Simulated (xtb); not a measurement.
**doublet CH5NSeSi+: a first try and a second**

Aim: a single-point energy of doublet CH5NSeSi+ at GFN-FF (ALPB chcl3, reference state bar1M).

The results are computed with xtb 6.7.1 later snapshot.

**1. The system as given**

CH5NSeSi+ has 9 atoms, charge +1, and is taken as a doublet. As SMILES of the parent species, `N=C[SiH2][SeH]`. Geometry: optimised at GFN2-xTB. This is one conformer, not always the lowest.

Bond lengths: N1–C2 1.255 Å, C2–Si3 1.905 Å, Si3–Se4 2.251 Å, N1–H5 1.019 Å, C2–H6 1.095 Å, Si3–H7 1.461 Å, Si3–H8 1.461 Å, Se4–H9 1.441 Å. Some angles: N1–C2–Si3 118.0°, C2–Si3–Se4 101.2°, N1–C2–H6 123.5°, Si3–C2–H6 118.5°, C2–N1–H5 117.8°, C2–Si3–H7 109.0°, C2–Si3–H8 109.0°, Se4–Si3–H7 112.8°, Se4–Si3–H8 112.8°, Si3–Se4–H9 89.3°.

**2. The input as first written**

Input file .CHRG:

```
1
```

Input file .UHF:

```
1
```

Input file geom.xyz:

```xyz
10

N     -0.556030     1.358030    -0.339200
C      0.379300     0.581520    -0.650650
Si     0.487920    -1.094610     0.248970
Se    -1.291710    -0.968770     1.621390
H     -0.611090     2.254160    -0.821430
H      1.133150     0.817330    -1.409210
H      1.756430    -1.165120     0.970400
H      0.372040    -2.170260    -0.732770
H     -1.581520     0.341420     1.095600
```

Launch:

```console
$ xtb geom.xyz --scc --alpb chcl3 bar1M --gfnff --wbo | tee xtb.out
```

Standard output:

```text
* xtb version 6.7.1
########################################################################
[ERROR] Program stopped due to fatal error
-2- reading geometry input 'geom.xyz' failed
-1- Error: Atom number missmatch in xyz file
 --> geom.xyz:1:1-2
  |
1 | 10
  | ^^ found 9 atoms in input
  |
########################################################################
```

Standard error:

```text
ERROR STOP
Error termination. Backtrace:
abnormal termination of xtb
```

Run time: 0.017 s. Hardware: 1 thread of Arm Neoverse V2, shared host.

**3. Reading the log**

The program refused the input.

The telling line is `1- Error: Atom number missmatch in xyz file`. What is wrong: an atom count or index doesn't match the structure.

**4. The mended input**

.CHRG is that of step 2.

.UHF is that of step 2.

Input file struc.tmol:

```
$coord
     -1.050744417076      2.566304769026     -0.640995101473  n
      0.716773119071      1.098913535992     -1.229550302988  c
      0.922035170727     -2.068513113277      0.470485113248  si
     -2.440978132440     -1.830709977754      3.063983041207  se
     -1.154792737498      4.259745041086     -1.552277730551  h
      2.141343158120      1.544529853440     -2.663020952084  h
      3.319171657076     -2.201757702324      1.833790231337  h
      0.703053707406     -4.101197019230     -1.384734612342  h
     -2.988639660618      0.645190293470      2.070383942140  h
$end
```

Launch:

```console
$ xtb struc.tmol --alpb chcl3 bar1M --wbo --gff --scc --parallel 1 > xtb.out 2> xtb.err
```

Standard output:

```text
* xtb version 6.7.1
[...]
      * Solvation model:               ALPB
        Solvent                        chcl3
[...]
        Solvent mass                       1.1938E+02 g/mol
[...]
         ::                     SUMMARY                     ::
         :::::::::::::::::::::::::::::::::::::::::::::::::::::
         :: total energy               0.213549807546 Eh    ::
         :: total w/o Gsolv            0.279562586708 Eh    ::
         :: w/o Gsasa/hb/shift         0.216179980746 Eh    ::
         :: gradient norm              0.056446188733 Eh/a0 ::
         ::.................................................::
         :: bond energy               -1.134529828686 Eh    ::
         :: angle energy               0.014696872638 Eh    ::
         :: torsion energy             0.000503267256 Eh    ::
         :: repulsion energy           0.055747662796 Eh    ::
         :: electrostat energy         1.348237924263 Eh    ::
         :: dispersion energy         -0.004289009853 Eh    ::
         :: HB energy                  0.000000000000 Eh    ::
         :: XB energy                  0.000000000000 Eh    ::
         :: bonded atm energy         -0.000804301705 Eh    ::
         :: external energy            0.000000000000 Eh    ::
[...]
molecular dipole:
                 x           y           z       tot (Debye)
 q only:        0.198      -0.519       0.148       1.462
           -------------------------------------------------
          | TOTAL ENERGY                0.213549807546 Eh   |
          | GRADIENT NORM               0.056446188733 Eh/α |
           -------------------------------------------------
########################################################################
[WARNING] Runtime exception occurred
-1- gfnff_setup: Could not read topology file.
########################################################################
[...]
```

Standard error:

```text
normal termination of xtb
```

Wall time 0.013 s (1 thread of Arm Neoverse V2, shared host).

**5. Summary of results**

At GFN-FF (ALPB chcl3, reference state bar1M):

| quantity | value |
| --- | --- |
| steric energy (arbitrary zero) | 0.21355 Eh |
| dispersion energy | -11.26 kJ/mol |
| solvent term in the energy | -173.3 kJ/mol |
